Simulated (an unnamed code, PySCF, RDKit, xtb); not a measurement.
**C2H4NaO−: from the formula to a structure**

Task: start from the formula C2H4NaO− (charge -1), draw up candidate structures, narrow them down in stages, and characterise the one that lies lowest at 298.15 K.

Plan: many cheap relaxations first (GFN2-xTB), then density-functional screening, relaxation at B3LYP-D3(BJ)/def2-SVPD, vibrations and a final energy. The numbers are computed, not measured.

7 further runs of the same task are left out: 7 set aside as unsound or not needed.

## (1) Candidates

A program enumerates the bonding patterns with one Lewis structure each (two rings at most, one unusual centre or charged pair), with their diastereomers. O–O, O–halogen and N–halogen bonds and N–N–N chains are not drawn. That gives 27 candidates.

c017 [CH2-]C[O][Na]; c025 C[CH+][Na-][O-]; c049 C=[CH][Na-][OH]; c057 O/C=[CH]\[NaH-]; c116 C[C@H]([O-])[Na]; c151 O[CH-][CH2][Na]; c184 OC[CH-][Na]; c320 C1[CH2][Na-][O]1; c325 O/C=[CH]/[NaH-]; c356 CO[CH-][Na]; c367 C[C-](O)[Na]; c370 O=C[CH2][NaH-]; c387 C=[C](O)[NaH-]; c417 [CH2]1O[CH2][Na-]1; c422 [CH2+][Na-][O][CH2-]; c438 C=C[O][NaH-]; c480 C[CH-][O][Na]; c622 C[C@@H]1[O][Na-]1; c742 [NaH-][C@@H]1CO1; c820 O[C@@H]1[CH2][Na-]1; c824 [CH2+][Na-][CH-]O; c846 [CH2+][Na-][CH2][O-]; c881 [CH2-]O[CH2][Na]; c884 [CH3][Na-][CH]=O; c886 [O-]C[CH2][Na]; c949 [CH2-][C@H](O)[Na]; c962 C[C](=O)[NaH-].

Candidates are built by distance geometry, with a force field where one applies, in up to four conformers (letters a to d). 16 starts with atoms placed at random are added, to find patterns that the rules miss.

## (2) Cheap relaxation of all starts

All 51 starts are relaxed the same way. One of them, c325a (enumerated, embedded by distance geometry and UFF), in full:

Contents of start.xyz:

```xyz
8
c325a
C     -0.343369     1.598734     1.803391
C     -0.011626     0.396321     1.975435
Na     0.346841    -0.937554     0.220971
O     -0.603091     2.482051     2.844913
H     -0.550440     2.154097     3.826875
H     -0.368444     2.049481     0.791384
H      0.050383    -0.089368     2.968386
H      0.683783    -1.990637    -1.269814
```

Launch:

```console
xtb start.xyz --gfn 2 --opt --chrg -1
```

The log of the run, shortened:

```text
* xtb version 6.7.1
[...]
          :  # basis functions                  20          :
[...]
          :  # electrons                        20          :
[...]
          :  Hamiltonian                  GFN2-xTB          :
[...]
          :  net charge                         -1          :
          :  unpaired electrons                  0          :
[...]
   *** convergence criteria satisfied after 12 iterations ***
[...]
   *** GEOMETRY OPTIMIZATION CONVERGED AFTER 14 ITERATIONS ***
[...]
   *** convergence criteria satisfied after 3 iterations ***
[...]
         ::                     SUMMARY                     ::
         :::::::::::::::::::::::::::::::::::::::::::::::::::::
         :: total energy             -10.724517682948 Eh    ::
         :: gradient norm              0.000346859678 Eh/a0 ::
         :: HOMO-LUMO gap              4.549989773927 eV    ::
         ::.................................................::
         :: SCC energy               -10.835947604040 Eh    ::
         :: -> isotropic ES            0.173927138266 Eh    ::
         :: -> anisotropic ES          0.008189065856 Eh    ::
         :: -> anisotropic XC          0.003022311397 Eh    ::
         :: -> dispersion             -0.004957414108 Eh    ::
         :: repulsion energy           0.111429921092 Eh    ::
         :: add. restraining           0.000000000000 Eh    ::
         :: total charge              -1.000000000000 e     ::
         :::::::::::::::::::::::::::::::::::::::::::::::::::::
[...]
        10        2.0000           -0.1275652              -3.4712 (HOMO)
        11                          0.0396438               1.0788 (LUMO)
[...]
          | TOTAL ENERGY              -10.724517682948 Eh   |
          | GRADIENT NORM               0.000346859678 Eh/α |
          | HOMO-LUMO GAP               4.549989773927 eV   |
           -------------------------------------------------
[...]
```

## (3) Distinct minima at GFN2-xTB

50 of the 51 relaxations converged; 18 ended on a minimum already found. 32 distinct structures remain, the lowest 22 here:

```
label             start                   SMILES after     spin  energy (kcal/mol)           note
c820a  drawn and random          [CH2][CH]1[O][NaH]1 ‡  singlet                0.0  bonds changed
c962a             drawn           [CH3][C]1[O][NaH]1 ‡  singlet               33.9  bonds changed
 c158            random           [CH3][C]1[O][NaH]1 ‡  singlet               34.6               
 c745  random and drawn        [CH2]1[CH]2[NaH][O]12 ‡  singlet               42.8               
c057a  drawn and random        [H]1[O][CH][CH][NaH]1 ‡  singlet               53.7  bonds changed
 c271  random and drawn            [OH][CH][CH][NaH] ‡  singlet               54.3               
c387a             drawn          [CH2][C]([OH])[NaH] ‡  singlet               54.6               
 c735            random            [OH][CH][CH][NaH] ‡  singlet               55.9               
c886a             drawn        [CH2]1[CH2]2[O][Na]12 ‡  singlet               59.3  bonds changed
 c783            random           [CH][CH].[OH][NaH] ‡  singlet               62.0     fell apart
 c005            random           [CH][CH].[OH][NaH] ‡  singlet               62.9     fell apart
c049a             drawn            [CH2][CH][Na][OH] ‡  singlet               66.9               
c886b             drawn  [O][C]12[H][Na]([H]1)[CH2]2 ‡  singlet               81.4  bonds changed
c116a             drawn            [CH3][CH][O].[Na] ‡  singlet               82.9  loosely bound
c622a             drawn           [CH3][CH]1[O][Na]1 ‡  singlet               84.0               
 c423            random           [CH3][NaH]1[C][O]1 ‡  singlet               84.9               
c884a  drawn and random           [CH3][Na]1[CH][O]1 ‡  singlet               86.5  bonds changed
c417a             drawn          [CH2]1[O][CH2][Na]1 ‡  singlet               98.8               
 c944            random          [C][CH][H][NaH][OH] ‡  singlet              105.4               
c881c             drawn      [H]1[CH]2[O][CH2][Na]12 ‡  singlet              109.7  bonds changed
c151c             drawn        [CH2]1[CH]2[OH][Na]12 ‡  singlet              115.7  bonds changed
c881b             drawn          [CH2][O]1[CH2][Na]1 ‡  singlet              118.4  bonds changed
```

‡ marks the bonded skeleton alone, with all bonds drawn single: no Lewis structure was assigned that passes a check against the bond lengths.

## (4) Second filter: single points

A choice of the minima (the low ones first, few conformers of a pattern, up to a cap) and the lowest that fell apart get a single point at r2SCAN-D4/def2-SVPD on the tight-binding geometry, and one at HF/STO-3G for comparison. The lowest singlets are also tried as triplets at the same geometry (label ending in t). The first, c820a:

Contents of input.yaml:

```yaml
crystal:
  periodic: [false, false, false]
  atoms:
    - {symbol: C, position_ang: [-0.332255, 1.594934, 1.453458]}
    - {symbol: C, position_ang: [0.139703, 0.750574, 0.511049]}
    - {symbol: Na, position_ang: [-0.200550, -0.258535, 3.081541]}
    - {symbol: O, position_ang: [-1.197691, 1.375958, 2.355075]}
    - {symbol: H, position_ang: [0.088446, -1.387302, 4.223831]}
    - {symbol: H, position_ang: [0.113245, 2.621267, 1.427538]}
    - {symbol: H, position_ang: [0.835424, 1.091041, -0.241008]}
    - {symbol: H, position_ang: [-0.302107, -0.227765, 0.361262]}
basis:
  gaussian:
    orbitals: def2-SVPD
total_charge: -1
hamiltonian:
  xc: r2scan
  dispersion: d4
scf:
  lower_state_search: "off"
```

Launch:

```console
dft run input.yaml --threads 2 --pin off --max-ram 4350MiB --events-out events.jsonl --progress --plain --runs-dir runs
```

The log of the run, shortened:

```text
Warning: RAYON_NUM_THREADS=2 ignored (pool sized by the plan → 2); use --threads N
Functional definition: r2SCAN
  name "r2SCAN"
[...]
974 factors; their error is unknown
[...]
mean field -8594.65294560 eV, -315.8476700857 hartree, gradient 4.6e-6 eV, S^2 0.000000; 0 other end points of the search recorded, 0 dependent functions left out
reference -8594.65297526 eV, -315.8476711759 hartree; 18, 18 occupied and 95, 95 virtual orbitals, 974 factors
Total energy: -8594.69166097 eV, -315.8490928495 hartree
Checks for a lower state left out: stability, starts, cluster_reference, orbital_swaps, neighbouring_geometries, increment
```

It took 1.8 s on 2 threads of Arm Neoverse V2, shared host.

Relative energies in kcal/mol, each column from its lowest structure that stays in one piece:

```
 label                   SMILES     spin  GFN2-xTB  HF/STO-3G  r2SCAN-D4/def2-SVPD
 c820a    [CH2][CH]1[O][NaH]1 ‡  singlet       0.0        0.0                  0.0
 c962a     [CH3][C]1[O][NaH]1 ‡  singlet      33.9        8.2                 28.5
  c158     [CH3][C]1[O][NaH]1 ‡  singlet      34.6       19.9                 43.5
  c783     [CH][CH].[OH][NaH] ‡  singlet      62.0       81.5                 46.6
  c745  [CH2]1[CH]2[NaH][O]12 ‡  singlet      42.8       25.9                 61.2
c962at     [CH3][C]1[O][NaH]1 ‡  triplet         –          –                 65.4
 c158t     [CH3][C]1[O][NaH]1 ‡  triplet         –          –                 68.3
c820at    [CH2][CH]1[O][NaH]1 ‡  triplet         –          –                 75.5
```

‡ marks the bonded skeleton alone, with all bonds drawn single: no Lewis structure was assigned that passes a check against the bond lengths.

## (5) Patterns that tight binding lost

Some ordinary bonding patterns rearranged or fell apart under GFN2-xTB. Their starts are relaxed at r2SCAN-D4/def2-SVPD instead (label ending in r). The first, c184ar:

Contents of input.yaml:

```yaml
crystal:
  periodic: [false, false, false]
  atoms:
    - symbol: C
      position_ang: [-0.086251, 0.153196, 2.050335]
    - symbol: C
      position_ang: [0.385673, 0.647306, 0.648053]
    - symbol: Na
      position_ang: [-0.109437, 2.818623, 0.450680]
    - symbol: O
      position_ang: [-1.486695, 0.337565, 2.147392]
    - symbol: H
      position_ang: [-1.646328, 1.321615, 2.314361]
    - symbol: H
      position_ang: [0.142459, -0.894736, 2.173950]
    - symbol: H
      position_ang: [0.477069, 0.721441, 2.794225]
    - symbol: H
      position_ang: [1.462891, 0.452973, 0.556596]
basis:
  gaussian:
    orbitals: def2-SVPD
total_charge: -1
hamiltonian:
  xc: r2scan
  dispersion: d4
scf:
  lower_state_search: "off"
relax:
  f_tol: 0.01
```

Launch:

```console
dft run input.yaml --threads 2 --pin off --max-ram 4350MiB --events-out events.jsonl --progress --plain --runs-dir runs
```

The log of the run, shortened:

```text
Warning: RAYON_NUM_THREADS=2 ignored (pool sized by the plan → 2); use --threads N
[...]
[... 2 set-up lines as earlier in the session ...]
[...]
974 factors; their error is unknown
[...]
mean field -8591.48585260 eV, -315.7312815649 hartree, gradient 1.9e-6 eV, S^2 0.000000; 0 other end points of the search recorded, 0 dependent functions left out
[...]
reference -8591.48587701 eV, -315.7312824619 hartree; 18, 18 occupied and 95, 95 virtual orbitals, 974 factors
[...]
Atom 4 at    -1.803305     0.796794     1.811084 Å, force    -0.001601    -0.001106     0.000221 eV/Å
Atom 5 at     0.111889    -0.885747     2.109681 Å, force    -0.000186    -0.001642    -0.000704 eV/Å
Atom 6 at     0.645043     0.575153     2.957912 Å, force    -0.000625    -0.000275    -0.001054 eV/Å
Atom 7 at     1.172902     0.435181     0.417165 Å, force     0.001075     0.000337    -0.000609 eV/Å
Dipole moment:    -0.369967    -0.944115     0.341495 e Å
Checks for a lower state left out: stability, starts, cluster_reference, orbital_swaps, neighbouring_geometries, increment
```

Wall time 31 s (2 threads of Arm Neoverse V2, shared host).

Energies at r2SCAN-D4/def2-SVPD after that relaxation, from the lowest structure of the screen (which was not relaxed at this level):

```
 label       SMILES     spin  energy (kcal/mol)
c184ar  OC[CH-][Na]  singlet               59.1
```

## (6) Refinement at B3LYP-D3(BJ)/def2-SVPD

3 candidates are relaxed at B3LYP-D3(BJ)/def2-SVPD (chosen among the lowest in one piece). The first, c820a:

Contents of input.yaml:

```yaml
crystal:
  periodic: [false, false, false]
  atoms:
    - {symbol: C, position_ang: [-0.332255, 1.594934, 1.453458]}
    - {symbol: C, position_ang: [0.139703, 0.750574, 0.511049]}
    - {symbol: Na, position_ang: [-0.200550, -0.258535, 3.081541]}
    - {symbol: O, position_ang: [-1.197691, 1.375958, 2.355075]}
    - {symbol: H, position_ang: [0.088446, -1.387302, 4.223831]}
    - {symbol: H, position_ang: [0.113245, 2.621267, 1.427538]}
    - {symbol: H, position_ang: [0.835424, 1.091041, -0.241008]}
    - {symbol: H, position_ang: [-0.302107, -0.227765, 0.361262]}
basis:
  gaussian:
    orbitals: def2-SVPD
total_charge: -1
hamiltonian:
  xc: {name: B3LYP}
  dispersion: d3bj
scf:
  lower_state_search: off
relax:
  f_tol: 0.003
```

Launch:

```console
dft run input.yaml --threads 2 --pin off --max-ram 4350MiB --events-out events.jsonl --progress --plain --runs-dir runs
```

The log of the run, shortened:

```text
Warning: RAYON_NUM_THREADS=2 ignored (pool sized by the plan → 2); use --threads N
[...]
Functional definition: B3LYP
  name "B3LYP"
[...]
974 factors; their error is unknown
[...]
mean field -8598.54437885 eV, -315.9906776199 hartree, gradient 1.5e-6 eV, S^2 0.000000; 0 other end points of the search recorded, 0 dependent functions left out
[...]
reference -8598.54469011 eV, -315.9906890584 hartree; 18, 18 occupied and 95, 95 virtual orbitals, 974 factors
[...]
Atom 4 at    -0.540896    -1.757590     5.521008 Å, force     0.000032    -0.000037    -0.000022 eV/Å
Atom 5 at    -0.298929     2.591509     1.368906 Å, force    -0.000260     0.000125     0.000162 eV/Å
Atom 6 at     0.217447     1.850887    -0.837618 Å, force     0.000074     0.000032    -0.000285 eV/Å
Atom 7 at     0.349844     0.057342    -0.290014 Å, force    -0.000053    -0.000142    -0.000178 eV/Å
Dipole moment:     0.096839     0.809101    -1.036312 e Å
Checks for a lower state left out: stability, starts, cluster_reference, orbital_swaps, neighbouring_geometries, increment
```

Wall time 47 s (2 threads of Arm Neoverse V2, shared host).

Energy change by step (eV): 0.0000, -0.4054, -0.5130, -0.5303, -0.5494, -0.5369, -0.5538, -0.5562, -0.5578, -0.5582, -0.5603, -0.5562, -0.5618, -0.5636, -0.5649, -0.5670, -0.5697, -0.5785, -0.5844, -0.5880, -0.5977, -0.6005, -0.6032, -0.6049, -0.6057, -0.6057, -0.6062, -0.6063, -0.6064, -0.6064.

After the run. Bond lengths: C1–C2 1.368 Å, C1–O4 1.287 Å, Na3–O4 2.095 Å, Na3–H5 2.014 Å, C1–H6 1.119 Å, C2–H7 1.092 Å, C2–H8 1.094 Å. Angles: C2–C1–O4 129.0°, C1–O4–Na3 174.8°, C1–C2–H7 120.0°, C1–C2–H8 121.4°, C2–C1–H6 114.8°, O4–C1–H6 116.2°, O4–Na3–H5 177.4°, H7–C2–H8 118.7°.

## (7) Ranking at B3LYP-D3(BJ)/def2-SVPD

```
label     spin  r2SCAN-D4/def2-SVPD (kcal/mol)  B3LYP-D3(BJ)/def2-SVPD, relaxed (kcal/mol)  time                               note
c820a  singlet                             0.0                                         0.0  47 s  rearranged to [CH2][CH][O][NaH] ‡
c962a  singlet                            28.5                                        28.4  11 s                                   
 c158  singlet                            43.5                                        34.6  47 s   rearranged to [CH3][C][O][NaH] ‡
```

‡ marks the bonded skeleton alone, with all bonds drawn single: no Lewis structure was assigned that passes a check against the bond lengths.

c820a: Bond lengths: C1–C2 1.368 Å, C1–O4 1.287 Å, Na3–O4 2.095 Å, Na3–H5 2.014 Å, C1–H6 1.119 Å, C2–H7 1.092 Å, C2–H8 1.094 Å. Angles: C2–C1–O4 129.0°, C1–O4–Na3 174.8°, C1–C2–H7 120.0°, C1–C2–H8 121.4°, C2–C1–H6 114.8°, O4–C1–H6 116.2°, O4–Na3–H5 177.4°, H7–C2–H8 118.7°.

c962a: Bond lengths: C1–C2 1.538 Å, C2–Na3 2.393 Å, C2–O4 1.250 Å, Na3–O4 2.352 Å, C1–H5 1.104 Å, C1–H6 1.104 Å, C1–H7 1.110 Å, Na3–H8 2.034 Å. Some angles: C1–C2–Na3 172.3°, C1–C2–O4 114.7°, Na3–C2–O4 72.9°, C2–Na3–O4 30.5°, C2–O4–Na3 76.6°, C2–C1–H5 108.7°, C2–C1–H6 108.7°, C2–C1–H7 112.6°, C2–Na3–H8 175.9°, O4–Na3–H8 153.6°.

c158: Bond lengths: C1–C2 1.547 Å, C1–O4 1.253 Å, Na3–O4 2.131 Å, C2–H5 1.104 Å, Na3–H6 1.997 Å, C2–H7 1.104 Å, C2–H8 1.113 Å. Angles: C2–C1–O4 112.6°, C1–O4–Na3 167.2°, C1–C2–H5 108.5°, C1–C2–H7 108.5°, C1–C2–H8 112.9°, O4–Na3–H6 179.0°, H5–C2–H7 106.2°, H5–C2–H8 110.2°, H7–C2–H8 110.2°.

## (8) Harmonic analysis of the finalists

The lowest few in one piece go on as finalists. Harmonic vibrations at B3LYP-D3(BJ)/def2-SVPD test each finalist and give the zero-point energy and the thermal terms. The first, c820a:

Contents of input.yaml:

```yaml
crystal:
  periodic: [false, false, false]
  atoms:
    - symbol: C
      position_ang: [-0.129573, 1.493448, 1.237897]
    - symbol: C
      position_ang: [0.164290, 1.106065, -0.040966]
    - symbol: Na
      position_ang: [-0.382100, -0.553592, 3.914845]
    - symbol: O
      position_ang: [-0.235867, 0.772103, 2.298687]
    - symbol: H
      position_ang: [-0.540896, -1.757590, 5.521008]
    - symbol: H
      position_ang: [-0.298929, 2.591509, 1.368906]
    - symbol: H
      position_ang: [0.217447, 1.850887, -0.837618]
    - symbol: H
      position_ang: [0.349844, 0.057342, -0.290014]
basis:
  gaussian:
    orbitals: def2-SVPD
total_charge: -1
hamiltonian:
  xc: {name: B3LYP}
  dispersion: d3bj
scf:
  lower_state_search: off
phonons: {}
```

Launch:

```console
dft run input.yaml --threads 2 --pin off --max-ram 4350MiB --events-out events.jsonl --progress --plain --runs-dir runs
```

The log of the run, shortened:

```text
Warning: RAYON_NUM_THREADS=2 ignored (pool sized by the plan → 2); use --threads N
[... 2 set-up lines as earlier in the session ...]
[...]
974 factors; their error is unknown
[...]
mean field -8599.17031188 eV, -316.0136802347 hartree, gradient 6.0e-7 eV, S^2 0.000000; 0 other end points of the search recorded, 0 dependent functions left out
[...]
reference -8599.17063578 eV, -316.0136921378 hartree; 18, 18 occupied and 95, 95 virtual orbitals, 974 factors
[...]
Atom 6 at     0.217447     1.850887    -0.837618 Å, force     0.000070     0.000052    -0.000288 eV/Å
Atom 7 at     0.349844     0.057342    -0.290014 Å, force    -0.000050    -0.000141    -0.000187 eV/Å
Dipole moment:     0.096843     0.809089    -1.036321 e Å
Vibrations: 42.18 75.30 227.85 231.56 319.31 538.72 622.34 734.81 925.83 1000.39 1001.82 1251.54 1355.25 1433.54 1645.58 2848.01 3104.98 3198.93 cm⁻¹, zero-point energy 1.274430 eV
Checks for a lower state left out: stability, starts, cluster_reference, orbital_swaps, neighbouring_geometries, increment
```

Run time: 62 s. Hardware: 2 threads of Arm Neoverse V2, shared host.

## (9) Zero-point energy and free-energy terms

At 298.15 K and 1 atm, ideal gas, rigid rotor and harmonic oscillator:

```
label                SMILES     spin  point group  lowest mode (cm⁻¹)  zero-point (kcal/mol)  G − E (kcal/mol)
c820a   [CH2][CH][O][NaH] ‡  singlet           Cs                  42                   29.4              10.4
c962a  [CH3][C]1[O][NaH]1 ‡  singlet           Cs                 114                   28.7              10.1
 c158    [CH3][C][O][NaH] ‡  singlet           Cs                  31                   28.3               8.6
```

‡ marks the bonded skeleton alone, with all bonds drawn single: no Lewis structure was assigned that passes a check against the bond lengths.

## (10) Last filter: a higher level

Each finalist gets a single point at CCSD(T)/def2-SVPD + MP2/def2-TZVPPD - MP2/def2-SVPD.

c820a, CCSD(T)/def2-SVPD:

Contents of input.yaml:

```yaml
crystal:
  periodic: [false, false, false]
  atoms:
    - {symbol: C, position_ang: [-0.129573, 1.493448, 1.237897]}
    - {symbol: C, position_ang: [0.164290, 1.106065, -0.040966]}
    - {symbol: Na, position_ang: [-0.382100, -0.553592, 3.914845]}
    - {symbol: O, position_ang: [-0.235867, 0.772103, 2.298687]}
    - {symbol: H, position_ang: [-0.540896, -1.757590, 5.521008]}
    - {symbol: H, position_ang: [-0.298929, 2.591509, 1.368906]}
    - {symbol: H, position_ang: [0.217447, 1.850887, -0.837618]}
    - {symbol: H, position_ang: [0.349844, 0.057342, -0.290014]}
basis:
  gaussian:
    orbitals: def2-SVPD
total_charge: -1
correlation:
  method: ccsd_t
  frozen_orbitals: {C: 1, Na: 1, H: 0, O: 1}
```

Launch:

```console
dft run input.yaml --threads 2 --pin off --max-ram 4350MiB --events-out events.jsonl --progress --plain --runs-dir runs
```

The log of the run, shortened:

```text
Warning: RAYON_NUM_THREADS=2 ignored (pool sized by the plan → 2); use --threads N
Functional definition: HF
  name "HF"
[...]
1101 factors; integrals over basis functions are off by at most 9.6e-4 eV
[...]
mean field -8560.75778133 eV, -314.6020457740 hartree, gradient 2.8e-6 eV, S^2 0.000000; 0 other end points of the search recorded, 0 dependent functions left out
4 core orbitals not correlated: weight in the atoms' cores, before any rotation towards them, 1.000 or more for the frozen orbitals, at most 0.000 for the correlated occupied ones
reference -8560.75778133 eV, -314.6020457740 hartree; 14, 14 occupied and 95, 95 virtual orbitals, 1101 factors
second order -14.08189868 eV of doubles, -0.00000000 eV of singles
cycle   1  -14.30422607 eV  change   -2.2e-1 eV  update   1.1e-1
[...]
cycle  11  -14.87653877 eV  change    3.4e-5 eV  update   1.4e-5
perturbative correction -0.54596566 eV, -0.0200638681 hartree
Total energy: -8576.18028577 eV, -315.1688123582 hartree
```

Run time: 12 s. Hardware: 2 threads of Arm Neoverse V2, shared host; peak memory 0.61 GiB.

[end of part 1 of 2]
